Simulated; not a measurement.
**Sc3W: one candidate of a structure search**

Aim: relax a trial structure of Sc3W and see where it ends.

Computed with an electronic-structure code (DFT PBE, scalar-relativistic, plane waves, PAW, unless a step's input says otherwise).

## (1) The system as given

It takes space group P4/mmm (No. 123, tetragonal). The conventional cell has a = 4.599 Å, b = 4.599 Å, c = 4.015 Å, α = 90.00°, β = 90.00°, γ = 90.00°. Sc (site symmetry 4/mmm) has 8 Sc at 3.05 Å and 4 W at 3.25 Å as nearest neighbours. Around Sc (site symmetry mmm) lie 8 Sc at 3.05 to 3.25 Å and 4 W at 3.05 Å. Around W (site symmetry 4/mmm) lie 12 Sc at 3.05 to 3.25 Å.

Structure file:

```xyz
4
Lattice="4.5988 0.0000 0.0000 0.0000 4.5988 0.0000 0.0000 0.0000 4.0146" Properties=species:S:1:pos:R:3 pbc="T T T"
Sc    2.2994    2.2994    0.0000
Sc    0.0000    2.2994    2.0073
Sc    2.2994    0.0000    2.0073
W     0.0000    0.0000    0.0000
```

The cell is invented: species swapped into a database cell of Zr3Ag (P4/mmm, No. 123), with Sc on the Zr sites and W on the Ag sites. The dimensions are guesses.

## (2) A first look at the guess

input.yaml

```yaml
crystal:
  lattice:
    - [4.59879623, 0.0, 0.0]
    - [0.0, 4.59879623, 0.0]
    - [0.0, 0.0, 4.01463034]
  atoms:
    - { symbol: Sc, position: [0.5, 0.5, 0.0] }
    - { symbol: Sc, position: [0.0, 0.5, 0.5] }
    - { symbol: Sc, position: [0.5, 0.0, 0.5] }
    - { symbol: W, position: [0.0, 0.0, 0.0] }
basis:
  ecutwfc: 420
kpoints:
  mp_grid: { grid: [4, 4, 4] }
hamiltonian:
  xc: pbe
scf:
  occupations: { method: gaussian, width: 0.1 }
  lower_state_search: "off"
output:
  forces: true
  stress: true
  eigenvalues: true
```

Run with:

```bash
dft run input.yaml --threads 1 --pin off --max-ram 2560MiB --backend cpu --events-out ev --progress --plain --runs-dir out
```

Log, shortened:

```text
Warning: RAYON_NUM_THREADS=1 ignored (pool sized by the plan → 1); use --threads N
[...]
Pseudopotentials: kind: paw
Pseudopotential: Sc, paw, valence charge 11, recommended cutoff 420 eV (normal), Sc.paw
Pseudopotential: W, paw, valence charge 14, recommended cutoff 420 eV (normal), W.paw
Functional definition: PBE
[...]
Crystal: 4 atoms, lattice volume = 84.905 Å³
Basis set: ecut = 420 eV, 1677 PW (Γ), exchange–correlation on 64×64×54 points (8 copies of the dense FFT grid, shifted against one another)
Bands: 29, of which v1, the nominal top of the filled ones, is band 24 counted from 1 (23 counted from 0)
Symmetry: 16 space group operations
Space group: P4/mmm (ITA 123), of the structure as read, at distance tolerance 4.4e-5 Å
[...]
SCF converged after 6 iterations
Free energy (F): -16791.058766 eV
[...]
E sigma→0 (E₀):  -16791.046308 eV
Entropy (-TS):   -0.024917 eV (-6.229 meV/atom)
Fermi energy:    12.185590 eV
[...]
--- Forces (eV/Å), atoms counted from 1 ---
  atom   1  Sc     0.00000000    -0.00000000    -0.00000000
  atom   2  Sc     0.00000000     0.00000000     0.00000000
  atom   3  Sc    -0.00000000    -0.00000000    -0.00000000
  atom   4  W      0.00000000     0.00000000     0.00000000
[...]
--- Stress (GPa, compression-positive) ---
       -4.116124      -0.000000      -0.000000
       -0.000000      -4.116124      -0.000000
       -0.000000      -0.000000       1.839754
  P = ⅓ Tr σ = -2.1308 GPa (-21.308 kbar)
--- Band table (eV; the first three rows and the last of 18) ---
[...]
```

Wall time 3.9 s (1 thread of Arm Neoverse N1, shared host); peak memory 0.34 GiB.

From the probe: pressure -2.1 GPa, largest force 0.00 eV/Å, gap on this mesh none (metal). The relaxation goes to the converged mesh at once.

## (3) Spin check on a coarse mesh

input.yaml

```yaml
crystal:
  lattice:
    - [4.59879623, 0.0, 0.0]
    - [0.0, 4.59879623, 0.0]
    - [0.0, 0.0, 4.01463034]
  atoms:
    - { symbol: Sc, position: [0.5, 0.5, 0.0], spin: 1.0 }
    - { symbol: Sc, position: [0.0, 0.5, 0.5], spin: 1.0 }
    - { symbol: Sc, position: [0.5, 0.0, 0.5], spin: 1.0 }
    - { symbol: W, position: [0.0, 0.0, 0.0] }
basis:
  ecutwfc: 420
kpoints:
  mp_grid: { grid: [4, 4, 4] }
hamiltonian:
  xc: pbe
scf:
  occupations: { method: gaussian, width: 0.1 }
  lower_state_search: "off"
output:
  forces: true
  stress: true
  eigenvalues: true
  populations: true
magnetization:
  spin_polarized: true
```

Run with:

```bash
dft run input.yaml --threads 1 --pin off --max-ram 2560MiB --backend cpu --events-out ev --progress --plain --runs-dir out
```

Log, shortened:

```text
[...]
SCF converged after 17 iterations
Magnetization: -0.0000 μB (23.5000 up, 23.5000 down)
Absolute magnetization: 0.0000 μB (∫|ρ↑−ρ↓|, with the PAW one-centre terms)
Spin contamination: 0.0000 ħ² per cell (⟨S²⟩ above its minimum at these occupations)
[...]
       -4.116232      -0.000000      -0.000000
       -0.000000      -4.116232      -0.000000
       -0.000000      -0.000000       1.839694
  P = ⅓ Tr σ = -2.1309 GPa (-21.309 kbar)
--- Band table (eV; the first three rows and the last of 36) ---
[...]
--- Löwdin populations: 4 sites ---
  site symbol       q [e]    m [muB]
     0     Sc     10.7905    -0.0000
     1     Sc     10.7529     0.0000
     2     Sc     10.7529     0.0000
     3      W     14.2556    -0.0000
  spilling = 0.009535 (of n_electrons = 47.000000)
```

Wall time 20 s (1 thread of Arm Neoverse N1, shared host); peak memory 0.39 GiB.

By site:

```csv
atom,Löwdin electrons
Sc1,10.79
Sc2,10.75
Sc3,10.75
W4,14.26
```

The Löwdin counts miss 0.45 of the 47 electrons, which the atomic orbitals do not span, so they are no charges.

The same cell is solved with trial moments on Sc. The largest site moment that stays is 0.00 μB and the cell's total 0.00 μB. The workflow keeps spin only above 0.25 μB on a site, so the next run goes without spin.

(Continued in part 2 of 3.)
